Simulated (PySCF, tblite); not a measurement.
# C4H13BN2: geometry, infrared bands and NMR shifts

Aim: predict the infrared bands and NMR shifts of C4H13BN2 (`C=C[B@H-]([NH3+])CCN`).

Computed with tblite 0.8.0 and PySCF 2.14.0, with density-fitted response routines of our own, on a single molecule in the gas phase. Atoms count from 0, in the outputs and in this text.

### Step 1. The molecule as given

20 atoms, charge 0, multiplicity 1; geometry from: force field or distance geometry start.

Bonds of the start (Å): C0–C1 1.33, C1–B2 1.57, B2–N3 1.53, B2–C4 1.60, C4–C5 1.50, C5–N6 1.42, C0–H7 1.11, C0–H8 1.08, C1–H9 1.09, B2–H10 1.20, N3–H11 1.05, N3–H12 1.06, N3–H13 1.04, C4–H14 1.10, C4–H15 1.12, C5–H16 1.12, C5–H17 1.12, N6–H18 1.02, N6–H19 1.03.

### Step 2. Optimising the geometry with GFN2-xTB

Job settings and geometry (Å):

```
{"job": {"kind": "relax", "xc": "GFN2-xTB", "basis": "xTB"}, "charge": 0, "multiplicity": 1}
C     -1.624600     2.100800     0.287100
C     -1.892900     0.829900     0.018400
B     -0.790200    -0.225700    -0.361100
N     -1.382200    -1.610900    -0.077800
C      0.583000    -0.026800     0.430200
C      1.757300    -0.230800    -0.476000
N      3.048200    -0.081600     0.096600
H     -2.454500     2.783100     0.562600
H     -0.614600     2.481700     0.236900
H     -2.928500     0.497300     0.100400
H     -0.535800    -0.188200    -1.532400
H     -0.628600    -2.255000     0.276400
H     -2.172700    -1.527100     0.624100
H     -1.790600    -2.004100    -0.950400
H      0.614000     0.987200     0.857700
H      0.566500    -0.789300     1.251200
H      1.722300    -1.248900    -0.944800
H      1.657800     0.528200    -1.295800
H      3.409600     0.855600     0.270100
H      3.451400    -0.864800     0.623400
```

Command:

```console
$ OMP_NUM_THREADS=1 python probes_run.py task.json out
```

The driver reads the jobs from task.json and runs them one after another.

The log of the run:

```text
step      E/eV     max force
  0    -603.39376    2.872
  1    -603.66509    1.002
  2    -603.74597    0.994
  3    -603.83270    0.901
  4    -603.91578    0.968
  5    -603.95571    0.574
  6    -603.98828    0.327
  7    -603.99907    0.278
  8    -604.01138    0.264
  9    -604.01864    0.255
 10    -604.03013    0.292
 11    -604.04213    0.305
 12    -604.05262    0.250
 13    -604.06029    0.288
 14    -604.06704    0.242
 15    -604.07256    0.194
 16    -604.07676    0.135
 17    -604.08020    0.174
 18    -604.08363    0.194
 19    -604.08690    0.140
 20    -604.08929    0.100
 21    -604.09084    0.079
 22    -604.09207    0.092
 23    -604.09318    0.098
 24    -604.09413    0.073
 25    -604.09492    0.069
 26    -604.09577    0.079
 27    -604.09700    0.103
 28    -604.09871    0.130
 29    -604.10058    0.113
 30    -604.10212    0.085
 31    -604.10337    0.099
 32    -604.10462    0.102
 33    -604.10626    0.133
 34    -604.10834    0.117
 35    -604.11030    0.095
 36    -604.11162    0.070
 37    -604.11255    0.091
 38    -604.11367    0.111
 39    -604.11506    0.090
 40    -604.11663    0.110
 41    -604.11826    0.131
 42    -604.12026    0.144
 43    -604.12280    0.175
 44    -604.12624    0.128
 45    -604.12923    0.127
 46    -604.13193    0.147
 47    -604.13402    0.199
 48    -604.13761    0.153
 49    -604.14233    0.100
 50    -604.14432    0.086
 51    -604.14662    0.133
 52    -604.14903    0.162
 53    -604.15143    0.197
 54    -604.15478    0.115
 55    -604.15759    0.136
 56    -604.15944    0.130
 57    -604.16334    0.183
 58    -604.16671    0.171
 59    -604.16831    0.194
 60    -604.17107    0.080
 61    -604.17231    0.074
 62    -604.17415    0.074
 63    -604.17507    0.087
 64    -604.17670    0.087
 65    -604.17796    0.078
 66    -604.17918    0.072
 67    -604.18023    0.064
 68    -604.18118    0.069
 69    -604.18196    0.067
 70    -604.18259    0.073
 71    -604.18331    0.058
 72    -604.18408    0.059
 73    -604.18488    0.070
 74    -604.18569    0.076
 75    -604.18671    0.086
 76    -604.18759    0.069
 77    -604.18837    0.060
 78    -604.18914    0.066
 79    -604.18995    0.066
 80    -604.19065    0.101
 81    -604.19122    0.059
 82    -604.19179    0.087
 83    -604.19236    0.071
 84    -604.19280    0.051
 85    -604.19320    0.052
 86    -604.19350    0.048
 87    -604.19396    0.043
 88    -604.19458    0.048
 89    -604.19524    0.057
 90    -604.19580    0.060
 91    -604.19636    0.056
 92    -604.19704    0.059
 93    -604.19786    0.057
 94    -604.19862    0.060
 95    -604.19924    0.060
 96    -604.19982    0.058
 97    -604.20034    0.081
 98    -604.20098    0.064
 99    -604.20163    0.047
100    -604.20233    0.058
101    -604.20264    0.042
102    -604.20317    0.048
103    -604.20364    0.036
104    -604.20392    0.040
105    -604.20422    0.038
106    -604.20457    0.047
107    -604.20498    0.066
108    -604.20534    0.062
109    -604.20570    0.046
110    -604.20603    0.044
111    -604.20633    0.049
112    -604.20655    0.043
113    -604.20675    0.033
114    -604.20696    0.035
115    -604.20713    0.032
116    -604.20732    0.038
117    -604.20759    0.048
118    -604.20800    0.048
119    -604.20847    0.043
120    -604.20885    0.039
121    -604.20907    0.042
122    -604.20923    0.030
123    -604.20942    0.026
124    -604.20962    0.027
125    -604.20977    0.028
126    -604.20990    0.022
127    -604.21002    0.017
128    -604.21011    0.014
129    -604.21016    0.014
130    -604.21018    0.010
```

Along the way: (not every step is listed)

```csv
step,energy from step 0 (eV),largest force (eV/Å)
0,0.0000,2.8723
1,-0.2713,1.0018
2,-0.3522,0.9945
3,-0.4389,0.9013
4,-0.5220,0.9681
5,-0.5619,0.5741
6,-0.5945,0.3267
7,-0.6053,0.2784
8,-0.6176,0.2641
19,-0.6931,0.1396
30,-0.7084,0.0853
41,-0.7245,0.1308
52,-0.7553,0.1616
63,-0.7813,0.0875
74,-0.7919,0.0757
85,-0.7994,0.0518
96,-0.8061,0.0582
107,-0.8112,0.0658
118,-0.8142,0.0478
125,-0.8160,0.0279
126,-0.8161,0.0223
127,-0.8163,0.0173
128,-0.8163,0.0140
129,-0.8164,0.0136
130,-0.8164,0.0096
```

Distances of close pairs at the start and the end, largest changes first:

```csv
bond,before (Å),after (Å),change (Å)
B2–N3,1.533,1.654,+0.121
N3–H12,1.060,1.015,-0.046
C5–N6,1.420,1.460,+0.040
N3–H11,1.053,1.014,-0.038
B2–C4,1.597,1.632,+0.035
C4–C5,1.497,1.532,+0.035
C5–H17,1.122,1.093,-0.028
C0–H7,1.109,1.081,-0.028
```

The end geometry stands in the next job.

### Step 3. Vibrational analysis with GFN2-xTB

Job settings and geometry (Å):

```
{"job": {"kind": "ir", "xc": "GFN2-xTB", "basis": "xTB"}, "charge": 0, "multiplicity": 1}
C     -2.010418     2.159403     0.382571
C     -1.927517     0.845331     0.246772
B     -0.763427     0.046514    -0.504714
N     -1.177545    -1.549686    -0.378343
C      0.673226     0.187212     0.257627
C      1.811348    -0.633239    -0.358517
N      3.123759    -0.433179     0.249159
H     -2.814027     2.654311     0.909892
H     -1.262142     2.811520    -0.039003
H     -2.731502     0.265563     0.704897
H     -0.700202     0.265495    -1.674976
H     -0.466788    -2.106128    -0.840820
H     -1.219070    -1.788906     0.607042
H     -2.082134    -1.698741    -0.811548
H      0.973400     1.237319     0.238549
H      0.590566    -0.083108     1.317449
H      1.604239    -1.707838    -0.275396
H      1.908554    -0.390088    -1.419924
H      3.400643     0.537407     0.137548
H      3.063889    -0.608482     1.248700
```

The log of the run:

```text
mode    cm-1     km/mol
  1     -26.2      1.11
  2      60.5      6.76
  3      93.5      5.86
  4     129.8      2.04
  5     156.1      0.46
  6     208.2     17.53
  7     282.3      7.75
  8     300.8     45.95
  9     319.5      7.55
 10     386.9      4.90
 11     413.1      9.25
 12     569.8      0.78
 13     634.5     30.86
 14     685.0     12.84
 15     705.1     54.08
 16     794.2     52.32
 17     866.3      6.59
 18     894.4      9.71
 19     904.1      6.11
 20     945.9    119.36
 21     973.7     55.45
 22    1026.7     18.71
 23    1043.0     44.97
 24    1048.1     11.18
 25    1058.8     17.61
 26    1076.3    132.73
 27    1096.6     62.59
 28    1120.4     64.16
 29    1210.5    236.79
 30    1262.5      1.71
 31    1279.8      1.31
 32    1320.2      0.06
 33    1326.7      9.69
 34    1345.5     28.18
 35    1429.6      1.28
 36    1485.5     16.10
 37    1489.9     44.97
 38    1498.2     38.54
 39    1513.7      0.90
 40    1582.9     27.61
 41    1687.8      2.51
 42    2438.5    207.03
 43    2895.2     86.85
 44    2914.8     86.42
 45    2928.3    169.15
 46    2961.5     72.59
 47    2982.1     54.00
 48    3051.2     98.05
 49    3094.6     68.77
 50    3367.8     18.49
 51    3400.1     15.11
 52    3412.3      4.17
 53    3432.2     15.52
 54    3440.7     17.56
```

The strongest bands and the atoms that carry them (share of the mass-weighted mode):

```csv
cm⁻¹,km/mol,atoms
946,119.4,"H19 26 %, C4 14 %, N6 13 %, B2 12 %"
1076,132.7,"H10 27 %, H15 13 %, B2 12 %, C4 10 %"
1210,236.8,"H12 30 %, H11 28 %, H13 27 %, N3 14 %"
2438,207.0,H10 93 %
2895,86.8,H16 88 %
2915,86.4,H15 85 %
2928,169.2,H9 90 %
3051,98.0,H7 91 %
```

### Step 4. Shielding tensors: PBE0/pcSseg-1

Same as in step 3 but for these lines:

```diff
@@ -1,2 +1,2 @@
-{"job": {"kind": "ir", "xc": "GFN2-xTB", "basis": "xTB"}, "charge": 0, "multiplicity": 1}
+{"job": {"kind": "nmr", "xc": "PBE0", "basis": "pcSseg-1"}, "charge": 0, "multiplicity": 1}
 C     -2.010418     2.159403     0.382571
```

With the program's defaults for keys left out, this is: GIAO PBE0/pcSseg-1 NMR shielding, non-relativistic, gas phase.

The log of the run:

```text
coarse grid: 15616 points
cycle   1  E = -294.0538232196  dE =  5.946e-01  |g| = 6.002e-01  |ddm| = 3.721e+00
cycle   2  E = -294.0435634147  dE =  1.026e-02  |g| = 6.566e-01  |ddm| = 1.476e+00
cycle   3  E = -294.1568189186  dE = -1.133e-01  |g| = 6.669e-02  |ddm| = 7.759e-01
cycle   4  E = -294.1573991587  dE = -5.802e-04  |g| = 4.667e-02  |ddm| = 9.088e-02
cycle   5  E = -294.1579381890  dE = -5.390e-04  |g| = 8.511e-03  |ddm| = 3.813e-02
cycle   6  E = -294.1579543803  dE = -1.619e-05  |g| = 2.738e-03  |ddm| = 9.653e-03
cycle   7  E = -294.1579562226  dE = -1.842e-06  |g| = 4.248e-04  |ddm| = 2.902e-03
final grid: 147864 points
cycle   8  E = -294.1926938767  dE = -5.893e-05  |g| = 1.013e-02  |ddm| = 3.305e-02
cycle   9  E = -294.1926870835  dE =  6.793e-06  |g| = 1.166e-02  |ddm| = 2.024e-02
cycle  10  E = -294.1927194605  dE = -3.238e-05  |g| = 8.452e-04  |ddm| = 1.017e-02
cycle  11  E = -294.1927196115  dE = -1.510e-07  |g| = 3.379e-04  |ddm| = 9.049e-04
cycle  12  E = -294.1927196377  dE = -2.615e-08  |g| = 1.122e-04  |ddm| = 3.266e-04
cycle  13  E = -294.1927196408  dE = -3.128e-09  |g| = 2.451e-05  |ddm| = 1.198e-04
cycle  14  E = -294.1927196409  dE = -1.426e-10  |g| = 4.827e-06  |ddm| = 2.340e-05
converged SCF energy = -294.1927196409

GIAO shielding tensors (ppm)
atom      isotropic    diamagn.    paramagn.     s11        s22        s33       span
  0 C       60.543     253.534    -192.992    -58.683     74.718    165.594    224.277
  1 C       28.392     260.814    -232.422   -104.729     33.900    156.005    260.734
  2 B      115.267     187.465     -72.198    103.387    116.125    126.290     22.904
  3 N      216.692     318.739    -102.046    212.470    214.217    223.390     10.920
  4 C      144.617     252.186    -107.570    116.735    142.682    174.432     57.697
  5 C      137.459     247.135    -109.676    111.927    139.149    161.302     49.376
  6 N      212.223     316.077    -103.854    187.733    206.180    242.757     55.024
  7 H       26.005      29.036      -3.032     22.803     25.219     29.992      7.190
  8 H       26.288      33.304      -7.016     22.767     25.263     30.835      8.068
  9 H       25.587      32.347      -6.760     20.931     26.357     29.474      8.542
 10 H       29.025      32.265      -3.240     27.253     28.627     31.195      3.942
 11 H       28.442      31.712      -3.269     21.020     27.016     37.292     16.272
 12 H       29.408      32.219      -2.810     24.604     26.255     37.366     12.762
 13 H       28.766      29.455      -0.689     23.046     24.432     38.820     15.774
 14 H       30.850      35.536      -4.686     27.292     31.011     34.246      6.954
 15 H       31.445      35.428      -3.983     29.115     31.665     33.555      4.440
 16 H       29.526      32.442      -2.916     23.050     32.168     33.359     10.309
 17 H       28.878      31.459      -2.581     23.675     30.073     32.887      9.211
 18 H       31.025      31.640      -0.614     25.168     28.773     39.135     13.967
 19 H       31.329      31.963      -0.635     25.406     29.524     39.056     13.650
```

Run time: 39 s. Hardware: 1 thread of Arm Neoverse V1, shared host; peak memory 0.84 GiB.

The references, computed at this level on geometries of the same kind, shield at (ppm): 1H TMS 31.72, 13C TMS 186.9, 15N NH3 267.7, 11B BF3·OEt2 100.1. Their shielding less the atom's gives the shift. The references are single molecules in the gas phase, so shifts against H2O, NH3, PH3, H3PO4 or CFCl3 are not on the usual liquid scales and can be off by tens of ppm. Atoms listed in one row are averaged.

```csv
atoms,environment,σ (ppm),δ (ppm),δ scaled to CDCl3
C1,alkene CH,28.4,158.5,152.8
C0,terminal =CH2 carbon,60.5,126.4,121.4
C5,sp3 CH2 bonded to N,137.5,49.5,46.4
C4,sp3 CH2 bonded to B,144.6,42.3,39.4
H9,hydrogen on an alkene CH,25.59,6.13,5.88
H7,hydrogen on a terminal =CH2 carbon,26.00,5.71,5.49
H8,hydrogen on a terminal =CH2 carbon,26.29,5.43,5.22
"H11, H12, H13",hydrogen on a donor nitrogen of a Lewis adduct,28.87,2.84,–
H17,hydrogen on an sp3 CH2 bonded to N,28.88,2.84,2.78
H10,"hydrogen on a boron bonded to 2 C, N",29.02,2.69,–
H16,hydrogen on an sp3 CH2 bonded to N,29.53,2.19,2.17
H14,hydrogen on an sp3 CH2 bonded to B,30.85,0.87,0.92
"H18, H19",hydrogen on an amine nitrogen,31.18,0.54,–
H15,hydrogen on an sp3 CH2 bonded to B,31.44,0.27,0.36
B2,"boron bonded to 2 C, N, H",115.3,-15.2,–
N6,amine nitrogen,212.2,55.5,–
N3,donor nitrogen of a Lewis adduct,216.7,51.0,–
```

The scaled column applies a straight-line fit of computed shieldings to shifts measured in CDCl3 (root-mean-square error 0.16 ppm for H, 1.9 ppm for C).

Charges from the same density, by scheme (e):

```csv
atoms,Mulliken,IAO,Hirshfeld,ESP fit
C0,-0.19,-0.32,-0.12,-0.48
C1,-0.42,-0.25,-0.13,-0.29
B2,0.30,-0.06,0.01,0.45
N3,-0.36,-0.42,-0.08,-0.80
C4,-0.43,-0.40,-0.16,-0.27
C5,-0.07,-0.13,-0.03,0.48
N6,-0.45,-0.58,-0.25,-1.05
```

Mayer bond orders: C0–C1 2.05, C1–B2 0.87, B2–N3 0.53, B2–C4 0.94, C4–C5 1.04, C5–N6 1.02.

### Step 5. Results

| quantity | value |
| --- | --- |
| strongest single infrared mode (GFN2-xTB) | 1210 cm⁻¹, 237 km/mol |
| zero-point energy (GFN2-xTB) | 109.4 kcal/mol |
| 13C shifts against TMS (PBE0/pcSseg-1) | 158.5, 126.4, 49.5, 42.3 ppm |
| 1H shifts against TMS (PBE0/pcSseg-1, means over atoms taken as alike) | 6.13, 5.71, 5.43, 2.84, 2.84, 2.69, 2.19, 0.87, 0.54, 0.27 ppm |
| 11B shifts against BF3·OEt2 (PBE0/pcSseg-1) | -15.2 ppm |
| 15N shifts against NH3 (PBE0/pcSseg-1) | 55.5, 51.0 ppm |

The optimisation took 130 steps and gained 0.816 eV; among the close pairs (by a distance rule), B2–N3 changed most, from 1.533 to 1.654 Å. The lowest mode is imaginary (26i cm⁻¹), so the xTB geometry is not a minimum. The strongest single mode, at 1210 cm⁻¹, moves mainly H12, H11 and H13. Unscaled tight-binding wavenumbers are off by several per cent, some by more. Its intensities can rank the bands wrongly. The most deshielded carbon is C1 (alkene CH), at 158.5 ppm: as expected for a trigonal carbon in a double bond. The most deshielded hydrogen is H9 (hydrogen on an alkene CH), at 6.13 ppm: olefinic region. At PBE0/pcSseg-1: The widest tensor belongs to C1: span 261 ppm, with a paramagnetic part of -232 ppm.
